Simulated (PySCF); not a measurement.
# NiH3S3: ligand-field states, part 2 of 2

PySCF 2.14.0. Atoms count from 0. Earlier steps stand in the parts before.

## Step 5: Ligand-field states: state-averaged CASSCF (pyramidal angle at 105°)

The job: settings as JSON, then the geometry in Å.

```
{"job": {"kind": "lf", "basis": {"metal": "x2c-TZVPall", "ligand": "x2c-SVPall"}, "nevpt": true, "reuse": true}, "charge": 0, "metal": "Ni", "open_shell": "d7"}
Ni     0.000000     0.000000     0.000000
S      2.086400     0.000000    -0.559049
H      2.327881     1.320000    -0.623754
S     -1.043200     1.806875    -0.559049
H     -2.307094     1.356004    -0.623754
S     -1.043200    -1.806875    -0.559049
H     -0.020787    -2.676004    -0.623754
```

Method: state-averaged CASSCF of the metal d shell, SC-NEVPT2 on the averaged canonical orbitals, state-interaction spin-orbit coupling.

What it wrote:

```text
basis functions 117, electrons 79, active (7e, 5o)
start from the orbitals of the previous structure
stage 1: DIIS on the effective Fock matrix, level shift 0.30
cycle   1  E = -2715.4169332602  dE = -2.715e+03  max|g| = 1.026e+00
cycle   2  E = -2715.8075273551  dE = -3.906e-01  max|g| = 2.844e-01
cycle   3  E = -2715.8754802924  dE = -6.795e-02  max|g| = 6.650e-01
cycle   4  E = -2715.9831994276  dE = -1.077e-01  max|g| = 1.269e-01
cycle   5  E = -2716.0165233116  dE = -3.332e-02  max|g| = 1.241e-01
cycle   6  E = -2716.0504753076  dE = -3.395e-02  max|g| = 6.444e-02
cycle   7  E = -2716.0729418350  dE = -2.247e-02  max|g| = 1.818e-01
cycle   8  E = -2716.0544210984  dE =  1.852e-02  max|g| = 1.615e-01
cycle   9  E = -2716.0537670274  dE =  6.541e-04  max|g| = 1.245e-01
cycle  10  E = -2716.0551062954  dE = -1.339e-03  max|g| = 1.393e-01
cycle  11  E = -2716.0684733855  dE = -1.337e-02  max|g| = 1.571e-01
cycle  12  E = -2716.0848511300  dE = -1.638e-02  max|g| = 9.253e-02
cycle  13  E = -2716.0775726845  dE =  7.278e-03  max|g| = 5.134e-02
cycle  14  E = -2716.0328230754  dE =  4.475e-02  max|g| = 1.494e-01
cycle  15  E = -2715.9414833159  dE =  9.134e-02  max|g| = 3.006e-01
stage 2: quasi-Newton rotations from the point of smallest gradient
cycle  18  E = -2716.0861062305  dE = -8.534e-03  max|g| = 6.503e-02
cycle  19  E = -2716.1016493171  dE = -1.554e-02  max|g| = 3.205e-02
cycle  20  E = -2716.1056285540  dE = -3.979e-03  max|g| = 2.315e-02
cycle  21  E = -2716.1065858980  dE = -9.573e-04  max|g| = 5.648e-03
cycle  22  E = -2716.1067532506  dE = -1.674e-04  max|g| = 2.858e-03
cycle  23  E = -2716.1067720802  dE = -1.883e-05  max|g| = 7.679e-04
cycle  24  E = -2716.1067752446  dE = -3.164e-06  max|g| = 2.037e-04
cycle  25  E = -2716.1067755285  dE = -2.839e-07  max|g| = 1.603e-04
cycle  26  E = -2716.1067755725  dE = -4.395e-08  max|g| = 2.811e-05
cycle  27  E = -2716.1067755762  dE = -3.718e-09  max|g| = 1.128e-05
cycle  28  E = -2716.1067755768  dE = -6.353e-10  max|g| = 3.698e-06
converged average energy = -2716.1067755768

 mult deg   label        CASSCF/cm-1   NEVPT2/cm-1
   4   2   4E                  0.0           0.0
   2   2   2E              13472.0        1271.0
   4   1   4A              -1756.4        3574.0
   4   2   4E               2599.6        7696.0
   2   2   2E              16370.4       12200.2
   2   1   2A              14642.9       13361.7
   4   1   4A               4868.7       14432.6
   2   2   2E              13831.7       15279.9
   2   2   2E              18487.9       15775.2
   2   1   2A              15496.7       15823.2
   2   1   2A              18765.5       18237.6
   4   2   4E              16344.1       20117.6
   4   1   4A               7279.0       20814.4
   2   2   2E              20150.4       22089.1
   2   1   2A              18443.3       24175.2
   2   1   2A              21055.3       24651.6
   2   1   2A              23910.4       26758.8
   2   2   2E              24412.6       27930.4
   4   1   4A              21276.2       28014.6
   2   2   2E              26483.2       30063.1
   2   2   2E              25080.5       31590.0
   2   1   2A              27334.8       33126.9
   2   2   2E              28045.9       34193.7
   2   1   2A              37349.7       35393.9
   2   2   2E              38372.2       36901.0
   2   1   2A              35865.3       37088.4
   2   2   2E              29006.3       37431.9
   2   1   2A              29063.2       38315.7
   2   2   2E              39710.1       41257.4
   2   1   2A              40431.0       43183.6
   2   2   2E              56959.6       50842.6
   2   1   2A              63661.4       55351.4
   2   2   2E              64632.2       61579.3

spin-orbit levels / cm-1
      0.00  x2  4E 0.86 2E 0.11
     85.21  x2  4E 0.87 2E 0.11
    210.70  x2  4E 0.96
    344.06  x2  4E 0.99
   1646.20  x2  2E 0.87 4E 0.10 4A 0.03
   1931.71  x2  2E 0.85 4E 0.13
   3992.69  x2  4A 0.95
   4066.94  x2  4A 0.94 4E 0.04
   7792.06  x2  4E 0.98
   7963.20  x2  4E 0.98
   8128.76  x2  4E 0.98
   8298.83  x2  4E 0.99
  12423.22  x2  2E 0.95
  12618.01  x2  2E 0.95 2A 0.03
  13709.33  x2  2A 0.88 2E 0.05 2E 0.03
  14510.97  x2  4A 0.76 2E 0.19
  14674.71  x2  4A 0.85 2E 0.08 2A 0.04
  15585.30  x2  2E 0.45 2E 0.38 4A 0.16
  15778.65  x2  2E 0.64 2A 0.16 4A 0.13
  16169.95  x2  2E 0.51 2A 0.33 2E 0.14
  16249.82  x2  2E 0.52 2E 0.40 4A 0.06
  16536.95  x2  2A 0.46 2E 0.43 2E 0.08
  18322.10  x2  2A 0.89 4E 0.09
  20215.81  x2  4E 0.99
  20389.85  x2  4E 0.97
  20575.29  x2  4E 0.95
  20893.71  x2  4E 0.88 2A 0.09
  21185.55  x2  4A 0.93 4E 0.04
  21277.04  x2  4A 0.96
  22493.98  x2  2E 0.96
```

It took 5.7 s on 1 thread of Arm Neoverse V2, shared host; peak memory 0.29 GiB.

Warnings kept with the result: strongly covalent, metal-shell active space is small for this complex.

From this job:

```csv
quantity,value
spin-orbit constant ζ,574 cm⁻¹
```

Powder susceptibility:

```csv
T (K),χT (cm³ K/mol),μ(eff)
2,0.539,2.08
20,0.930,2.73
100,1.802,3.80
300,2.145,4.14
```

## Step 6: Ligand-field states: state-averaged CASSCF (pyramidal angle at 110°)

The job: settings as JSON, then the geometry in Å.

```
{"job": {"kind": "lf", "basis": {"metal": "x2c-TZVPall", "ligand": "x2c-SVPall"}, "nevpt": true, "reuse": true}, "charge": 0, "metal": "Ni", "open_shell": "d7"}
Ni     0.000000     0.000000     0.000000
S      2.029736     0.000000    -0.738764
H      2.264659     1.320000    -0.824269
S     -1.014868     1.757803    -0.738764
H     -2.275483     1.301252    -0.824269
S     -1.014868    -1.757803    -0.738764
H      0.010824    -2.621252    -0.824269
```

With the program's defaults for keys left out, this is: state-averaged CASSCF of the metal d shell, SC-NEVPT2 on the averaged canonical orbitals, state-interaction spin-orbit coupling.

What it wrote:

```text
basis functions 117, electrons 79, active (7e, 5o)
start from the orbitals of the previous structure
stage 1: DIIS on the effective Fock matrix, level shift 0.30
cycle   1  E = -2715.3636015945  dE = -2.715e+03  max|g| = 1.043e+00
cycle   2  E = -2715.8892348951  dE = -5.256e-01  max|g| = 2.993e-01
cycle   3  E = -2715.9930836720  dE = -1.038e-01  max|g| = 4.036e-01
cycle   4  E = -2715.8271209076  dE =  1.660e-01  max|g| = 3.211e-01
cycle   5  E = -2715.8177896194  dE =  9.331e-03  max|g| = 3.078e-01
cycle   6  E = -2715.8288660064  dE = -1.108e-02  max|g| = 2.569e-01
cycle   7  E = -2715.8571118178  dE = -2.825e-02  max|g| = 1.827e-01
cycle   8  E = -2715.8981008619  dE = -4.099e-02  max|g| = 9.584e-02
cycle   9  E = -2715.9508349613  dE = -5.273e-02  max|g| = 1.135e-01
cycle  10  E = -2715.9921293894  dE = -4.129e-02  max|g| = 1.657e-01
cycle  11  E = -2716.0213815617  dE = -2.925e-02  max|g| = 1.569e-01
cycle  12  E = -2716.0274414711  dE = -6.060e-03  max|g| = 1.814e-01
cycle  13  E = -2716.0257927915  dE =  1.649e-03  max|g| = 2.069e-01
cycle  14  E = -2716.0078898934  dE =  1.790e-02  max|g| = 2.292e-01
cycle  15  E = -2716.0103754672  dE = -2.486e-03  max|g| = 2.317e-01
stage 2: quasi-Newton rotations from the point of smallest gradient
cycle  17  E = -2715.9211244093  dE = -2.302e-02  max|g| = 2.928e-01
cycle  18  E = -2716.0162919324  dE = -9.517e-02  max|g| = 7.504e-02
cycle  20  E = -2716.0437268799  dE = -2.743e-02  max|g| = 1.260e-01
cycle  21  E = -2716.0738933240  dE = -3.017e-02  max|g| = 7.724e-02
cycle  22  E = -2716.0899982848  dE = -1.610e-02  max|g| = 4.790e-02
cycle  23  E = -2716.0924182104  dE = -2.420e-03  max|g| = 4.564e-02
cycle  24  E = -2716.0940596299  dE = -1.641e-03  max|g| = 6.072e-03
cycle  25  E = -2716.0943945339  dE = -3.349e-04  max|g| = 3.710e-03
cycle  26  E = -2716.0944643810  dE = -6.985e-05  max|g| = 2.205e-03
cycle  27  E = -2716.0944754004  dE = -1.102e-05  max|g| = 7.452e-04
cycle  28  E = -2716.0944771366  dE = -1.736e-06  max|g| = 4.696e-04
cycle  29  E = -2716.0944775058  dE = -3.692e-07  max|g| = 2.213e-04
cycle  30  E = -2716.0944775993  dE = -9.345e-08  max|g| = 1.586e-04
cycle  31  E = -2716.0944776217  dE = -2.245e-08  max|g| = 7.114e-05
cycle  32  E = -2716.0944776276  dE = -5.900e-09  max|g| = 3.411e-05
cycle  33  E = -2716.0944776291  dE = -1.531e-09  max|g| = 2.619e-05
cycle  34  E = -2716.0944776296  dE = -4.193e-10  max|g| = 1.259e-05
cycle  35  E = -2716.0944776297  dE = -1.214e-10  max|g| = 5.145e-06
converged average energy = -2716.0944776297

 mult deg   label        CASSCF/cm-1   NEVPT2/cm-1
   2   2   2E                  0.0           0.0
   4   2   4E             -12781.1        2802.5
   4   1   4A             -14479.0        5769.7
   2   2   2E               2999.7       13920.0
   4   2   4E              -9581.3       14521.0
   2   1   2A               1305.7       15350.2
   2   2   2E                618.3       17139.7
   2   1   2A               2208.0       18427.4
   4   1   4A              -7736.7       18766.5
   2   2   2E               5564.3       19171.5
   2   1   2A               5272.4       20101.0
   4   2   4E               3840.4       25203.2
   2   2   2E               7718.9       26852.1
   4   1   4A              -3111.5       28520.7
   2   1   2A               6119.5       28826.1
   2   1   2A               7961.5       29945.6
   4   1   4A               7471.0       30400.4
   2   1   2A              11168.9       31918.3
   2   2   2E              11684.4       33744.3
   2   2   2E              14429.8       34781.1
   2   2   2E              12971.8       37495.1
   2   1   2A              24047.7       37882.4
   2   1   2A              15853.1       38905.7
   2   2   2E              24712.1       39327.9
   2   2   2E              16574.3       39927.4
   2   1   2A              17672.8       42714.4
   2   1   2A              23428.4       43567.5
   2   2   2E              17577.3       44041.0
   2   2   2E              26907.6       46532.6
   2   1   2A              27180.1       47042.5
   2   2   2E              44593.3       56313.0
   2   1   2A              50245.4       58781.3
   2   2   2E              50839.7       63979.6

spin-orbit levels / cm-1
      0.00  x2  2E 0.97
    111.60  x2  2E 0.95 4E 0.05
   2716.79  x2  4E 0.96 4A 0.03
   2918.41  x2  4E 0.97
   3048.64  x2  4E 0.94
   3245.92  x2  4E 0.96 2E 0.03
   6006.77  x2  4A 0.96
   6099.56  x2  4A 0.95 4E 0.04
  13888.00  x2  2E 0.92 4E 0.06
  14060.46  x2  2E 0.61 4E 0.26 2A 0.10
  14318.58  x2  4E 0.64 2E 0.21 2A 0.13
  14611.17  x2  4E 0.97
  14735.16  x2  4E 0.91 2E 0.06
  14959.23  x2  4E 0.85 2E 0.15
  15879.92  x2  2A 0.72 4E 0.24
  17184.17  x2  2E 0.87 4A 0.08
  17365.20  x2  2E 0.84 2A 0.06 4A 0.05
  18644.41  x2  2A 0.77 4A 0.10 2E 0.08
  19021.73  x2  4A 0.62 2E 0.34
  19109.74  x2  4A 0.78 2A 0.10 2E 0.09
  19333.59  x2  2E 0.61 4A 0.29 2E 0.07
  19602.34  x2  2E 0.85 2A 0.06 4A 0.06
  20211.84  x2  2A 0.96
  25127.57  x2  4E 0.99
  25323.27  x2  4E 0.98
  25507.94  x2  4E 0.98
  25701.60  x2  4E 0.97
  26985.82  x2  2E 0.97
  27150.79  x2  2E 0.95
  28459.45  x2  4A 0.68 2A 0.29
```

Run time: 6.5 s. Hardware: 1 thread of Arm Neoverse V2, shared host; peak memory 0.29 GiB.

Warnings kept with the result: strongly covalent, metal-shell active space is small for this complex.

Key values:

```csv
quantity,value
spin-orbit constant ζ,567 cm⁻¹
```

Powder susceptibility:

```csv
T (K),χT (cm³ K/mol),μ(eff)
2,0.029,0.48
20,0.097,0.88
100,0.334,1.63
300,0.471,1.94
```

## Step 7: The runs side by side

From the NEVPT2 states (cm⁻¹; the spread is that of the fitted one-electron ligand-field levels):

```csv
step,setting,ground state,next state,orbital spread,Racah B,ζ,"μ(eff), 300 K"
2,as given,4E',4E'' at 967,11804,974,582,5.17
3,pyramidal angle at 95,4E,4E at 321,11708,966,582,5.24
4,pyramidal angle at 100,4E,4E at 3615,11729,949,579,4.54
5,pyramidal angle at 105,4E,2E at 1271,12255,928,574,4.14
6,pyramidal angle at 110,2E,4E at 2802,13411,875,567,1.94
```

## Step 8: Results

What follows sums up all 2 parts.

| quantity | value |
| --- | --- |
| spin-orbit constant ζ (step 2, state-averaged CASSCF) | 582 cm⁻¹ |
| ground multiplicity, μ(eff) at 300 K (step 2, 3 donors at 2.16 Å) | 4, 5.17 μB |
| ground multiplicity, μ(eff) at 300 K (step 3, 3 donors at 2.16 Å) | 4, 5.24 μB |
| ground multiplicity, μ(eff) at 300 K (step 4, 3 donors at 2.16 Å) | 4, 4.54 μB |
| ground multiplicity, μ(eff) at 300 K (step 5, 3 donors at 2.16 Å) | 4, 4.14 μB |
| ground multiplicity, μ(eff) at 300 K (step 6, 3 donors at 2.16 Å) | 2, 1.94 μB |

In step 2, χT goes from 2.32 at 2 K to 3.34 cm³ K/mol at 300 K, as higher levels fill or mix in. In step 5 the ground spin is not settled: NEVPT2 puts multiplicity 4 lowest, 1271 cm⁻¹ below multiplicity 2, within the method's error. In step 6 the ground spin is not settled: NEVPT2 puts multiplicity 2 lowest, 2802 cm⁻¹ below multiplicity 4, and CASSCF favours 4. The spread of the ligand-field levels runs from 11708 cm⁻¹ (pyramidal angle at 95) to 13411 cm⁻¹ (pyramidal angle at 110); μ(eff) at 300 K: 1.94 to 5.24 μB; the ground multiplicity changes (4, 2). The bonding is strongly covalent, and an active space of the metal's shell alone is small for it, so these values are rough.
